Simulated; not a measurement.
# Ga2SbP: the cost of one run

Program: an electronic-structure code. Level of theory: DFT PBEsol, scalar-relativistic, plane waves, PAW. These are calculated values, not measurements.

4 further runs of the same task are left out: 4 set aside as unsound or not needed.

## (1) The starting structure

The structure is trigonal, space group R3m (No. 160). The conventional cell has a = 4.083 Å, b = 4.083 Å, c = 20.111 Å, α = 90.00°, β = 90.00°, γ = 120.00°. Ga (site symmetry 3m) is surrounded by 3 P at 2.46 Å and 1 Sb at 2.65 Å. Around Ga (site symmetry 3m) lie 1 P at 2.35 Å and 3 Sb at 2.57 Å. Around Sb (site symmetry 3m) lie 4 Ga at 2.57 to 2.65 Å. P (site symmetry 3m) has 4 Ga at 2.35 to 2.46 Å as nearest neighbours.

Coordinates:

```cif
data_structure
_symmetry_space_group_name_H-M 'P 1'
_symmetry_Int_Tables_number 1
_cell_length_a 7.1061
_cell_length_b 7.1061
_cell_length_c 7.1061
_cell_angle_alpha 33.391
_cell_angle_beta 33.391
_cell_angle_gamma 33.391
_cell_volume 96.78
loop_
_atom_site_label
_atom_site_type_symbol
_atom_site_fract_x
_atom_site_fract_y
_atom_site_fract_z
_atom_site_occupancy
Ga1 Ga 0.00734 0.00734 0.00734 1
Ga2 Ga 0.49184 0.49184 0.49184 1
Sb1 Sb 0.87581 0.87581 0.87581 1
P1 P 0.37501 0.37501 0.37501 1
```

This is a trial structure built by rule; it need not be a known or stable form of this composition.

This cell was relaxed beforehand with the same method: volume 24.19 Å³/atom, gap on the mesh none (metal).

The cell was built by a swap of As by Sb in Ga2AsP; it need not be the stable form of this composition.

## (2) Electric field gradients at the nuclei

Input file input.yaml:

```yaml
crystal:
  lattice:
    - [2.0414604257, 1.1786377263, 6.7036738935]
    - [-2.0414604257, 1.1786377263, 6.7036738935]
    - [0.0, -2.3572754526, 6.7036738935]
  atoms:
    - { symbol: Ga, position: [0.007336701, 0.007336701, 0.007336701] }
    - { symbol: Ga, position: [0.4918397369, 0.4918397369, 0.4918397369] }
    - { symbol: Sb, position: [0.8758113744, 0.8758113744, 0.8758113744] }
    - { symbol: P, position: [0.3750121978, 0.3750121978, 0.3750121978] }
basis:
  ecutwfc: 420
kpoints:
  mp_grid: { grid: [12, 12, 12] }
hamiltonian:
  xc: pbesol
scf:
  occupations: { method: fermi_dirac, width: 0.15 }
output:
  forces: true
  stress: true
  eigenvalues: true
  efg: {}
checkpoint:
  read: start.run
  write: ck
  compress: false
  write_wavefunctions: false
  write_every: 100000
```

Command:

```bash
$ dft run input.yaml --threads 2 --pin off --max-ram 7168MiB --backend cpu --events-out ev --progress --plain --runs-dir out
```

Q: Estimate wall time and peak memory on 2 threads of Intel Xeon Platinum 8259CL at 2.50GHz (Skylake/Cascade Lake), shared host.

About 31 s, with a peak of 0.73 GiB.
